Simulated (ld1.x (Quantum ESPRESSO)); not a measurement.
**Pseudopotential generation for Mo: TM, PBEsol**

Aim: build the potential from the settings below, then test how well it stands in for the atom: other configurations, scattering, ghost states and the plane-wave cutoff that it needs.

Method: ld1.x (Quantum ESPRESSO) 7.5, PBEsol, fully relativistic.

## 1. Starting point

The settings as typed:

```json
{"element": "molybdenum (Mo, Z = 42)", "type": "norm-conserving Troullier–Martins (Kleinman–Bylander form)", "frozen core": "[Kr]", "valence charge": "6", "reference configuration": "4d5 5s1 5p0", "partial waves": "5s (bound): rc 2.15 bohr; 5p (bound, empty): rc 3.45 bohr; 4d (bound): rc 2.05 bohr", "local potential": "all-electron potential smoothed inside 1.80 bohr (lloc = -1)", "core correction": "not asked for"}
```

## 2. The generation run

Mo.in

```
 &input
   title='Mo', zed=42., rel=2, dft='PBESOL', iswitch=3,
   config='[Kr] 4d5 5s1 5p0', rel_dist='average',
   nld=5, rlderiv=3.75, eminld=-2.0, emaxld=5.0, deld=0.02
 /
 &inputp
   pseudotype=2, tm=.true., lloc=-1, rcloc=1.80,
   nlcc=.false.,
   file_pseudopw='Mo.UPF', file_wfcaegen='ae.wfc', file_wfcncgen='nc.wfc', file_beta='beta', file_chi='chi'
 /
3
5S  1  0   1.00   0.00  2.15  2.15  0.0
5P  2  1   0.00   0.00  3.45  3.45  0.0
4D  3  2   5.00   0.00  2.05  2.05  0.0
 &test
   configts(1)='4d5 5s1 5p0'
 /
```

Started as:

```console
$ ld1.x < Mo.in > Mo.out
```

The output, Mo.out (without the banner and most projector matrices):

```text
     Program LD1 v.7.5
     --------------------------- All-electron run ----------------------------

     Mo
     dirac relativistic calculation

     atomic number is 42.00
     dft =PBESOL   lsd =0 sic =0 latt =0  beta=0.20 tr2=1.0E-14
     Exchange-correlation= PBESOL
                           (   1   4  10   8   0   0   0)
     mesh =1229 r(mesh) = 100.71859 a.u. xmin = -7.00 dx = 0.01250
     1 Ry =  13.60569312 eV, c = 137.03599908

     n l j   nl                  e(Ry)          e(Ha)          e(eV)
     Spin orbit split results
     1 0 0.5 1S 1( 2.00)     -1455.3277      -727.6639    -19800.7427
     2 0 0.5 2S 1( 2.00)      -205.5135      -102.7568     -2796.1540
     2 1 0.5 2P 1( 2.00)      -189.0945       -94.5472     -2572.7615
     2 1 1.5 2P 1( 4.00)      -181.2700       -90.6350     -2466.3037
     3 0 0.5 3S 1( 2.00)       -34.9633       -17.4816      -475.6998
     3 1 0.5 3P 1( 2.00)       -28.7169       -14.3584      -390.7132
     3 1 1.5 3P 1( 4.00)       -27.4282       -13.7141      -373.1791
     4 0 0.5 4S 1( 2.00)        -4.7238        -2.3619       -64.2701
     4 1 0.5 4P 1( 2.00)        -2.9507        -1.4754       -40.1469
     4 1 1.5 4P 1( 4.00)        -2.7673        -1.3836       -37.6510
     3 2 1.5 3D 1( 4.00)       -16.3765        -8.1882      -222.8134
     3 2 2.5 3D 1( 6.00)       -16.1324        -8.0662      -219.4925
     4 2 1.5 4D 1( 2.00)        -0.2862        -0.1431        -3.8933
     4 2 2.5 4D 1( 3.00)        -0.2711        -0.1356        -3.6891
     5 0 0.5 5S 1( 1.00)        -0.3027        -0.1514        -4.1186
     5 1 0.5 5P 1( 0.00)        -0.0793        -0.0396        -1.0788
     5 1 1.5 5P 1( 0.00)        -0.0721        -0.0360        -0.9808
     Averaged results
     1 0     1S 1( 2.00)     -1455.3277      -727.6639    -19800.7427
     2 0     2S 1( 2.00)      -205.5135      -102.7568     -2796.1540
     2 1     2P 1( 6.00)      -183.8781       -91.9391     -2501.7896
     3 0     3S 1( 2.00)       -34.9633       -17.4816      -475.6998
     3 1     3P 1( 6.00)       -27.8577       -13.9289      -379.0238
     4 0     4S 1( 2.00)        -4.7238        -2.3619       -64.2701
     4 1     4P 1( 6.00)        -2.8284        -1.4142       -38.4830
     3 2     3D 1(10.00)       -16.2300        -8.1150      -220.8209
     4 2     4D 1( 5.00)        -0.2771        -0.1386        -3.7708
     5 0     5S 1( 1.00)        -0.3027        -0.1514        -4.1186
     5 1     5P 1( 0.00)        -0.0745        -0.0372        -1.0135

     final scf error:  9.5E-15 reached in  29 iterations

     Etot =   -8094.042193 Ry,   -4047.021096 Ha, -110125.054196 eV

     Ekin =    8392.285649 Ry,    4196.142825 Ha,  114182.863147 eV
     Encl =  -19561.176317 Ry,   -9780.588158 Ha, -266143.362093 eV
     Eh   =    3317.793595 Ry,    1658.896797 Ha,   45140.881493 eV
     Exc  =    -242.945120 Ry,    -121.472560 Ha,   -3305.436743 eV

     normalization and overlap integrals

     s(1S/1S) =  1.000000  <r> =   0.0352  <r2> =    0.0017  r(max) =   0.0229
     s(2S/2S) =  1.000000  <r> =   0.1535  <r2> =    0.0278  r(max) =   0.1303
     s(2P/2P) =  1.000000  <r> =   0.1308  <r2> =    0.0210  r(max) =   0.1015
     s(2P/2P) =  1.000000  <r> =   0.1354  <r2> =    0.0224  r(max) =   0.1054
     s(3S/3S) =  1.000000  <r> =   0.4290  <r2> =    0.2110  r(max) =   0.3819
     s(3P/3P) =  1.000000  <r> =   0.4236  <r2> =    0.2091  r(max) =   0.3724
     s(3P/3P) =  1.000000  <r> =   0.4341  <r2> =    0.2194  r(max) =   0.3819
     s(4S/4S) =  1.000000  <r> =   1.1073  <r2> =    1.3916  r(max) =   0.9874
     s(4P/4P) =  1.000000  <r> =   1.2166  <r2> =    1.7006  r(max) =   1.0511
     s(4P/4P) =  1.000000  <r> =   1.2483  <r2> =    1.7909  r(max) =   1.0777
     s(3D/3D) =  1.000000  <r> =   0.4134  <r2> =    0.2057  r(max) =   0.3206
     s(3D/3D) =  1.000000  <r> =   0.4169  <r2> =    0.2090  r(max) =   0.3246
     s(4D/4D) =  1.000000  <r> =   1.9813  <r2> =    4.9673  r(max) =   1.3838
     s(4D/4D) =  1.000000  <r> =   2.0132  <r2> =    5.1409  r(max) =   1.3838
     s(5S/5S) =  1.000000  <r> =   3.5664  <r2> =   14.6566  r(max) =   2.9295
     s(5P/5P) =  1.000000  <r> =   5.1936  <r2> =   32.1025  r(max) =   3.9544
     s(5P/5P) =  1.000000  <r> =   5.3773  <r2> =   34.4376  r(max) =   4.1055

     ------------------------ End of All-electron run ------------------------

     --------------------- Generating NC pseudopotential ---------------------

      Generating local potential from pseudized AE potential:
      Matching radius rcloc =   1.8000

      Local pseudo, rcloc= 1.799 Estimated cut-off energy=     7.77 Ry

     Fully relativistic calculation: |psi|^2

     Wfc 5S LC norm =  0.99997048 SC norm =  0.00002834 missing  0.00000117

     Wfc 5P LC norm =  0.99998667 SC norm =  0.00001325 missing  0.00000008

     Wfc 5P LC norm =  0.99998759 SC norm =  0.00001040 missing  0.00000201

     Wfc 4D LC norm =  0.99989390 SC norm =  0.00010608 missing  0.00000001

     Wfc 4D LC norm =  0.99989661 SC norm =  0.00010278 missing  0.00000061

      Wfc   5S  rcut= 2.143  Using Troullier-Martins method

      Wfc   5P  rcut= 3.446  Using Troullier-Martins method

      Wfc   5P  rcut= 3.446  Using Troullier-Martins method

      Wfc   4D  rcut= 2.039  Using Troullier-Martins method

      Wfc   4D  rcut= 2.039  Using Troullier-Martins method

     ------------------- End of pseudopotential generation -------------------

     [... the all-electron block is printed once more ...]


     Computing logarithmic derivative in   3.73818
     Message from routine run_pseudo:
     Warning: convergence not achieved
     Computing logarithmic derivative in   3.73818
     Computing the partial wave expansion
     R is outside the sphere for l=    0 j= 0.50
     R is outside the sphere for l=    1 j= 0.50
     R is outside the sphere for l=    1 j= 1.50
     R is outside the sphere for l=    2 j= 1.50
     R is outside the sphere for l=    2 j= 2.50

     ---------------------- Testing the pseudopotential ----------------------

     Mo
     dirac relativistic calculation

     atomic number is 42.00   valence charge is  6.00
     dft =PBESOL   lsd =0 sic =0 latt =0  beta=0.20 tr2=1.0E-14
     mesh =1229 r(mesh) = 100.71859 xmin = -7.00 dx = 0.01250

     n l  j  nl             e AE (Ry)       e PS (Ry)    De AE-PS (Ry)
     3 2 1.5 4D   1( 2.00)       -0.28615       -0.28615       -0.00000
     3 2 2.5 4D   1( 3.00)       -0.27115       -0.27115        0.00000
     1 0 0.5 5S   1( 1.00)       -0.30271       -0.30271       -0.00000
     2 1 0.5 5P   1( 0.00)       -0.07929       -0.07929       -0.00000
     2 1 1.5 5P   1( 0.00)       -0.07209       -0.07209        0.00000

     eps = 2.8E-13  iter =201

     Etot =   -8094.042193 Ry,   -4047.021096 Ha, -110125.054196 eV
     Etotps =   -15.360502 Ry,      -7.680251 Ha,    -208.990283 eV

     Ekin =      17.856268 Ry,       8.928134 Ha,     242.946898 eV
     Encl =     -43.226892 Ry,     -21.613446 Ha,    -588.131825 eV
     Ehrt =      14.764858 Ry,       7.382429 Ha,     200.886126 eV
     Ecxc =      -3.621770 Ry,      -1.810885 Ha,     -49.276697 eV
     Epseu=      -1.132966 Ry,      -0.566483 Ha,     -15.414785 eV

     ---------------------- End of pseudopotential test ----------------------
```

It took 5.5 s on 1 thread, shared host. (Generation and the later configuration tests together.)

[end of part 1 of 2]
